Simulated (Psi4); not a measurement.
# B3LYP/6-31G(d) (spherical functions) run of C2F4O (trifluoroacetyl fluoride)

Aim: the vertical ionisation energy of C2F4O (trifluoroacetyl fluoride) at B3LYP/6-31G* (spherical functions), from 2 runs. 

The results are computed with Psi4 1.11.

## Step 1: Starting point

C2F4O has 7 atoms, charge 0, and is taken as a singlet. As SMILES, `O=C(F)C(F)(F)F`. The coordinates come from a PBE0-D4/def2-TZVP relaxation.

Bond lengths: O1–C2 1.172 Å, C2–F3 1.326 Å, C2–C4 1.542 Å, C4–F5 1.330 Å, C4–F6 1.330 Å, C4–F7 1.318 Å. Angles: O1–C2–F3 124.0°, O1–C2–C4 126.4°, F3–C2–C4 109.5°, C2–C4–F5 109.8°, C2–C4–F6 109.8°, C2–C4–F7 110.2°, F5–C4–F6 108.7°, F5–C4–F7 109.1°, F6–C4–F7 109.1°.

## Step 2: A single-point energy at B3LYP/6-31G(d) (spherical functions)

Contents of job.json:

```json
{
 "schema_name": "qcschema_input",
 "schema_version": 1,
 "molecule": {
  "schema_name": "qcschema_molecule",
  "schema_version": 2,
  "symbols": ["O", "C", "F", "C", "F", "F", "F"],
  "geometry": [2.00533957, -2.63837892, 1.32496258, 0.16814783, -1.50820932, 0.82231432, -2.14831625, -2.26957997, 1.39813277, 0.03429853, 1.04284536, -0.57908767, -1.31880207, 0.79041575, -2.68103004, -1.06642914, 2.76198591, 0.8859603, 2.32578043, 1.8209212, -1.17127115],
  "molecular_charge": 0,
  "molecular_multiplicity": 1,
  "fix_symmetry": "c1",
  "fix_com": true,
  "fix_orientation": true
 },
 "driver": "energy",
 "model": {
  "method": "b3lyp",
  "basis": "6-31G*"
 },
 "keywords": {
  "puream": true,
  "e_convergence": 1e-09,
  "d_convergence": 1e-08,
  "scf_type": "pk",
  "dft_radial_points": 99,
  "dft_spherical_points": 590,
  "scf_properties": ["WIBERG_LOWDIN_INDICES", "MULLIKEN_CHARGES", "DIPOLE"]
 }
}
```

On the command line:

```sh
$ psi4 --qcschema job.json -n 1 --memory 2200MB
```

stdout:

```text
Psi4 1.11 release

   => Loading Basis Set <=

    Name: 6-31G*
    Role: ORBITAL
    Keyword: BASIS

         ---------------------------------------------------------
                                   SCF
                              RKS Reference
                        1 Threads,   2098 MiB Core
         ---------------------------------------------------------

  ==> Geometry <==

    Molecular point group: c1
    Full point group: C1

    Geometry (in Bohr), charge = 0, multiplicity = 1:

       Center              X                  Y                   Z               Mass
    ------------   -----------------  -----------------  -----------------  -----------------
         O            2.005339570000    -2.638378920000     1.324962580000    15.994914619570
         C            0.168147830000    -1.508209320000     0.822314320000    12.000000000000
         F           -2.148316250000    -2.269579970000     1.398132770000    18.998403162730
         C            0.034298530000     1.042845360000    -0.579087670000    12.000000000000
         F           -1.318802070000     0.790415750000    -2.681030040000    18.998403162730
         F           -1.066429140000     2.761985910000     0.885960300000    18.998403162730
         F            2.325780430000     1.820921200000    -1.171271150000    18.998403162730

  Running in c1 symmetry.

  Rotational constants: A =      0.12873  B =      0.08306  C =      0.06875 [cm^-1]
  Rotational constants: A =   3859.36994  B =   2490.07843  C =   2061.11154 [MHz]
  Nuclear repulsion =  336.982269640956758

  Charge       = 0
  Multiplicity = 1
  Electrons    = 56
  Nalpha       = 28
  Nbeta        = 28

  ==> Algorithm <==

  SCF Algorithm Type is PK.
  DIIS enabled.
  MOM disabled.
  Fractional occupation disabled.
  Guess Type is SAD.
  Energy threshold   = 1.00e-09
  Density threshold  = 1.00e-08
  Integral threshold = 1.00e-12

  ==> Primary Basis <==

  Basis Set: 6-31G*
    Blend: 6-31G*
    Number of shells: 42
    Number of basis functions: 98
    Number of Cartesian functions: 105
    Spherical Harmonics?: true
    Max angular momentum: 2

  ==> DFT Potential <==

   => LibXC <=

    Version 7.1.2

   => Composite Functional: B3LYP <=

    B3LYP Hyb-GGA Exchange-Correlation Functional

    Deriv               =              1
    GGA                 =           TRUE
    Meta                =          FALSE

    Exchange Hybrid     =           TRUE
    MP2 Hybrid          =          FALSE

   => Exchange Functionals <=

    0.0800   Slater exchange
    0.7200         Becke 88

   => Exact (HF) Exchange <=

    0.2000               HF

   => Correlation Functionals <=

    0.1900   Vosko, Wilk & Nusair (VWN5_RPA)
    0.8100   Lee, Yang & Parr

   => LibXC Density Thresholds  <==

    XC_HYB_GGA_XC_B3LYP:  1.00E-15

   => Molecular Quadrature <=

    Radial Scheme          =       TREUTLER
    Pruning Scheme         =           NONE
    Nuclear Scheme         =       TREUTLER

    Blocking Scheme        =         OCTREE
    BS radius alpha        =              1
    Pruning alpha          =              1
    Radial Points          =             99
    Spherical Points       =            590
    Total Points           =         384821
    Total Blocks           =           2811
    Max Points             =            256
    Max Functions          =             94
    Weights Tolerance      =       1.00E-15

  ==> Integral Setup <==

  Using in-core PK algorithm.
   Calculation information:
      Number of atoms:                   7
      Number of AO shells:              42
      Number of primitives:            105
      Number of atomic orbitals:       105
      Number of basis functions:        98

      Integral cutoff                 1.00e-12
      Number of threads:                 1

  Performing in-core PK
  Using 23537052 doubles for integral storage.
  We computed 356883 shell quartets total.
  Whereas there are 408156 unique shell quartets.

  ==> DiskJK: Disk-Based J/K Matrices <==

    J tasked:                  Yes
    K tasked:                  Yes
    wK tasked:                  No
    Memory [MiB]:              703
    Schwarz Cutoff:          1E-12

  Cached 50.0% of DFT collocation blocks in 0.442 [GiB].

  Minimum eigenvalue in the overlap matrix is 4.2955503331E-03.
  Reciprocal condition number of the overlap matrix is 1.0204760341E-03.
    Using symmetric orthogonalization.

  ==> Pre-Iterations <==

  SCF Guess: Superposition of Atomic Densities via on-the-fly atomic UHF (no occupation information).

   -------------------------
    Irrep   Nso     Nmo
   -------------------------
     A         98      98
   -------------------------
    Total      98      98
   -------------------------

  ==> Iterations <==

                        Total Energy        Delta E     RMS |[F,P]|

   @RKS iter SAD:  -550.52559658103917   -5.50526e+02   0.00000e+00
   @RKS iter   1:  -550.60072107400856   -7.51245e-02   7.42305e-03 ADIIS/DIIS
   @RKS iter   2:  -550.05765874627332    5.43062e-01   1.42684e-02 ADIIS/DIIS
   @RKS iter   3:  -550.76803102033614   -7.10372e-01   1.95962e-03 ADIIS/DIIS
   @RKS iter   4:  -550.77913985989301   -1.11088e-02   7.99748e-04 ADIIS/DIIS
   @RKS iter   5:  -550.78110188517701   -1.96203e-03   1.75003e-04 ADIIS/DIIS
   @RKS iter   6:  -550.78121476143951   -1.12876e-04   4.44373e-05 DIIS
   @RKS iter   7:  -550.78122051426249   -5.75282e-06   1.61719e-05 DIIS
   @RKS iter   8:  -550.78122137976425   -8.65502e-07   2.75078e-06 DIIS
   @RKS iter   9:  -550.78122140664232   -2.68781e-08   8.17134e-07 DIIS
   @RKS iter  10:  -550.78122140925677   -2.61446e-09   6.26740e-08 DIIS
   @RKS iter  11:  -550.78122140927144   -1.46656e-11   3.17022e-08 DIIS
   @RKS iter  12:  -550.78122140927428   -2.84217e-12   1.30796e-08 DIIS
   @RKS iter  13:  -550.78122140927519   -9.09495e-13   2.52141e-09 DIIS
  Energy and wave function converged.

  ==> Post-Iterations <==

   Electrons on quadrature grid:
      Ntotal   =   56.0000002744 ; deviation = 2.744e-07

    Orbital Energies [Eh]
    ---------------------

    Doubly Occupied:

       1A    -24.758685     2A    -24.755128     3A    -24.754594
       4A    -24.754549     5A    -19.206357     6A    -10.469141
       7A    -10.389205     8A     -1.350310     9A     -1.289306
      10A     -1.257962    11A     -1.256227    12A     -1.119699
      13A     -0.778224    14A     -0.676114    15A     -0.628345
      16A     -0.623766    17A     -0.614159    18A     -0.534606
      19A     -0.521216    20A     -0.493663    21A     -0.489253
      22A     -0.487198    23A     -0.456759    24A     -0.453810
      25A     -0.431833    26A     -0.417091    27A     -0.412318
      28A     -0.342284

    Virtual:

      29A     -0.057981    30A      0.117745    31A      0.147890
      32A      0.195604    33A      0.196904    34A      0.275679
      35A      0.354108    36A      0.442685    37A      0.464908
      38A      0.477086    39A      0.561948    40A      0.563121
      41A      0.635777    42A      0.649622    43A      0.817385
      44A      0.884148    45A      0.925557    46A      0.979999
      47A      1.069370    48A      1.112455    49A      1.130710
      50A      1.144317    51A      1.159118    52A      1.224384
      53A      1.260185    54A      1.298898    55A      1.300156
      56A      1.307516    57A      1.334022    58A      1.346819
      59A      1.347374    60A      1.378158    61A      1.394830
      62A      1.543604    63A      1.585742    64A      1.607028
      65A      1.653330    66A      1.679552    67A      1.748486
      68A      1.770791    69A      1.784684    70A      1.795439
      71A      1.811224    72A      1.835791    73A      1.844700
      74A      1.882392    75A      1.906304    76A      1.969203
      77A      1.971787    78A      1.973589    79A      2.042448
      80A      2.052812    81A      2.101700    82A      2.146067
      83A      2.190889    84A      2.219959    85A      2.290036
      86A      2.424432    87A      2.496489    88A      2.586949
      89A      2.620869    90A      2.684360    91A      2.808279
      92A      2.850079    93A      2.938786    94A      2.971314
      95A      3.018246    96A      3.081606    97A      3.105452
      98A      3.158188

    Final Occupation by Irrep:
              A
    DOCC [    28 ]
    NA   [    28 ]
    NB   [    28 ]

  @RKS Final Energy:  -550.78122140927519

   => Energetics <=

    Nuclear Repulsion Energy =            336.9822696409567584
    One-Electron Energy =               -1432.5094531476377142
    Two-Electron Energy =                 594.3389942669394941
    DFT Exchange-Correlation Energy =     -49.5930321695336858
    Empirical Dispersion Energy =           0.0000000000000000
    VV10 Nonlocal Energy =                  0.0000000000000000
    Total Energy =                       -550.7812214092751901

Computation Completed

Properties will be evaluated at   0.000000,   0.000000,   0.000000 [a0]

Properties computed using the SCF density matrix

 Multipole Moments:

 ------------------------------------------------------------------------------------
     Multipole            Electronic (a.u.)      Nuclear  (a.u.)        Total (a.u.)
 ------------------------------------------------------------------------------------

 L = 1.  Multiply by 2.5417464519 to convert [e a0] to [Debye]
 Dipole X            :          2.3622679           -2.6125086           -0.2502407
 Dipole Y            :         -3.8470066            4.0344709            0.1874643
 Dipole Z            :          1.9673963           -2.0548125           -0.0874163
 Magnitude           :                                                    0.3246611

 ------------------------------------------------------------------------------------
  Mulliken Charges: (a.u.)
   Center  Symbol    Alpha    Beta     Spin     Total
       1     O     4.15365  4.15365  0.00000 -0.30731
       2     C     2.75662  2.75662  0.00000  0.48676
       3     F     4.62387  4.62387  0.00000 -0.24774
       4     C     2.57009  2.57009  0.00000  0.85981
       5     F     4.63401  4.63401  0.00000 -0.26802
       6     F     4.63404  4.63404  0.00000 -0.26808
       7     F     4.62771  4.62771  0.00000 -0.25542

   Total alpha = 28.00000, Total beta = 28.00000, Total charge =  0.00000

  Wiberg Bond Indices using Orthogonal Lowdin Orbitals:

  Irrep: 1 Size: 7 x 7

                 1                   2                   3                   4                   5

    1     0.00000000000000     2.42962251996289     0.18435255484116     0.09693142160025     0.01858516796077
    2     2.42962251996289     0.00000000000000     1.34756754887736     0.91680276801438     0.07033521593919
    3     0.18435255484116     1.34756754887736     0.00000000000000     0.07887951420554     0.00756984464452
    4     0.09693142160025     0.91680276801438     0.07887951420554     0.00000000000000     1.32078569912514
    5     0.01858516796077     0.07033521593919     0.00756984464452     1.32078569912514     0.00000000000000
    6     0.01862572772401     0.07039998890293     0.00756645924659     1.32060608240945     0.08340740233601
    7     0.00862155015206     0.06891459824978     0.01222059240942     1.34919732604812     0.08282456310961

                 6                   7

    1     0.01862572772401     0.00862155015206
    2     0.07039998890293     0.06891459824978
    3     0.00756645924659     0.01222059240942
    4     1.32060608240945     1.34919732604812
    5     0.08340740233601     0.08282456310961
    6     0.00000000000000     0.08282949933703
    7     0.08282949933703     0.00000000000000

  Atomic Valences:

 #  #
 Irrep: 1
      1:    2.756738942241149
      2:    4.903642639946526
      3:    1.638156514224592
      4:    5.083202811402884
      5:    1.583507893115248
      6:    1.583435159956023
      7:    1.604608129306015

	total time  =         17 seconds =       0.28 minutes

    Psi4 run time: 0:00:17.28
```

The result, in JSON:

```text
{
 "driver": "energy",
 "model": {
  "method": "b3lyp",
  "basis": "6-31G*"
 },
 "success": true,
 "return_result": -550.7812214092752,
 "properties": {
  "calcinfo_nbasis": 98,
  "calcinfo_nmo": 98,
  "calcinfo_nalpha": 28,
  "calcinfo_nbeta": 28,
  "calcinfo_natom": 7,
  "nuclear_repulsion_energy": 336.98226964095676,
  "return_energy": -550.7812214092752,
  "scf_one_electron_energy": -1432.5094531476377,
  "scf_two_electron_energy": 594.3389942669395,
  "scf_xc_energy": -49.593032169533686,
  "scf_dipole_moment": [-0.25024066515214516, 0.18746428077595656, -0.08741627230541771],
  "scf_total_energy": -550.7812214092752,
  "scf_iterations": 13
 }
}
```

Run time: 19 s. Hardware: 1 thread of Intel Xeon Platinum 8375C at 2.90GHz (Ice Lake), shared host; peak memory 0.86 GiB.

[end of part 1 of 2]
